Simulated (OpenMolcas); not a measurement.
**U-r2SCAN/ANO-R1 (sfX2C, RICD fitting) run of CH2NOSn (SMILES O=C=[N][SnH2])**

We compute the energy along one coordinate of CH2NOSn. 

The calculation is run with OpenMolcas 26.06.

2 further runs of the same task are left out: 2 set aside as unsound or not needed.

### Step 1. The structure to begin with

The species is CH2NOSn (6 atoms), meant as a doublet with charge 0. SMILES: `O=C=[N][SnH2]`. The coordinates come from a PBE0-D4/def2-TZVP relaxation.

Bond lengths: O1–C2 1.169 Å, C2–N3 1.200 Å, N3–Sn4 2.028 Å, Sn4–H5 1.720 Å, Sn4–H6 1.722 Å. Angles: O1–C2–N3 177.0°, C2–N3–Sn4 143.1°, N3–Sn4–H5 103.3°, N3–Sn4–H6 104.0°, H5–Sn4–H6 112.0°.

### Step 2. The energy along one coordinate at U-r2SCAN/ANO-R1 (sfX2C, RICD fitting)

Contents of point1.xyz:

```xyz
6
R = 1.548
O      1.629752    -2.052449     1.085502
C      1.128852    -1.123949     0.582802
N      0.668052    -0.139949     0.073802
Sn    -1.009048     0.603751    -0.791498
H     -0.474600     1.299100    -2.067100
H     -1.603648     1.736351     0.360702
```

Contents of run.input:

```
* CH2NOSn Kohn-Sham DFT

&GATEWAY
  Coord
  point1.xyz
  Basis
  ANO-R1
  Group
  NoSym
  RICD

&SEWARD

&SCF
  UHF
  Spin
  2
  KSDFT
  2
  1.0 MGGA_X_R2SCAN
  1.0 MGGA_C_R2SCAN
  Iterations
  100
  PrOrbitals
  0
>>> ForEach K in (1, 2, 3, 4, 5, 6, 7, 8, 9)

&GATEWAY
  Coord
  $CurrDir/point$K.xyz
  Basis
  ANO-R1
  Group
  NoSym
  RICD

&SEWARD

&SCF
  UHF
  Spin
  2
  KSDFT
  2
  1.0 MGGA_X_R2SCAN
  1.0 MGGA_C_R2SCAN
  Iterations
  100
  PrOrbitals
  0
  FileOrb
  $Project.UhfOrb
>>> EndDo
```

Started as:

```sh
$ export MOLCAS_MEM=1860
$ pymolcas run.input > run.log
```

Standard output:

```text
--- Start Module: gateway ---
[...]
--- Stop Module: gateway /rc=_RC_ALL_IS_WELL_ ---
[...]
      Basis functions           95
[...]
       Convergence after  16 Iterations
[...]
::    Total KS-DFT energy                           -6345.9092414159
[...]
--- Start Module: seward ---
[...]
--- Stop Module: seward /rc=_RC_ALL_IS_WELL_ ---
[...]
--- Start Module: scf ---
[...]
       Convergence after  11 Iterations
[...]
::    Total KS-DFT energy                           -6345.8411596558
[...]
      Total spin, S                                     0.5000241600
[...]
      Total electronic charge=   73.000000
      Total            charge=   -0.000000
[...]
      Dipole Moment (debye):
      Origin of the operator (angstrom)=   -1.6919   -1.4472    2.5244
                   X= -2.0433E+00               Y=  1.3703E+00               Z= -1.1628E+00           Total=  2.7212E+00
      Quadrupole Moment (debye*angstrom):
[...]
--- Stop Module: scf /rc=_RC_ALL_IS_WELL_ ---
[...]
```

Wall time 5.1 min (1 thread of AMD EPYC 7R43 (Zen 3), shared host); peak memory 0.27 GiB.

The scan, from its lowest point:

```tsv
H5–Sn4 (Å)	energy (kJ/mol)
1.548	23.1
1.720	0.0
1.892	14.6
2.150	64.0
2.494	130.5
2.924	175.3
3.440	194.3
4.128	200.1
5.161	201.8
```

### Step 3. Summary of results

At U-r2SCAN/ANO-R1 (sfX2C, RICD fitting):

| quantity | value |
| --- | --- |
| lowest energy of the scan | -6345.91804 Eh |

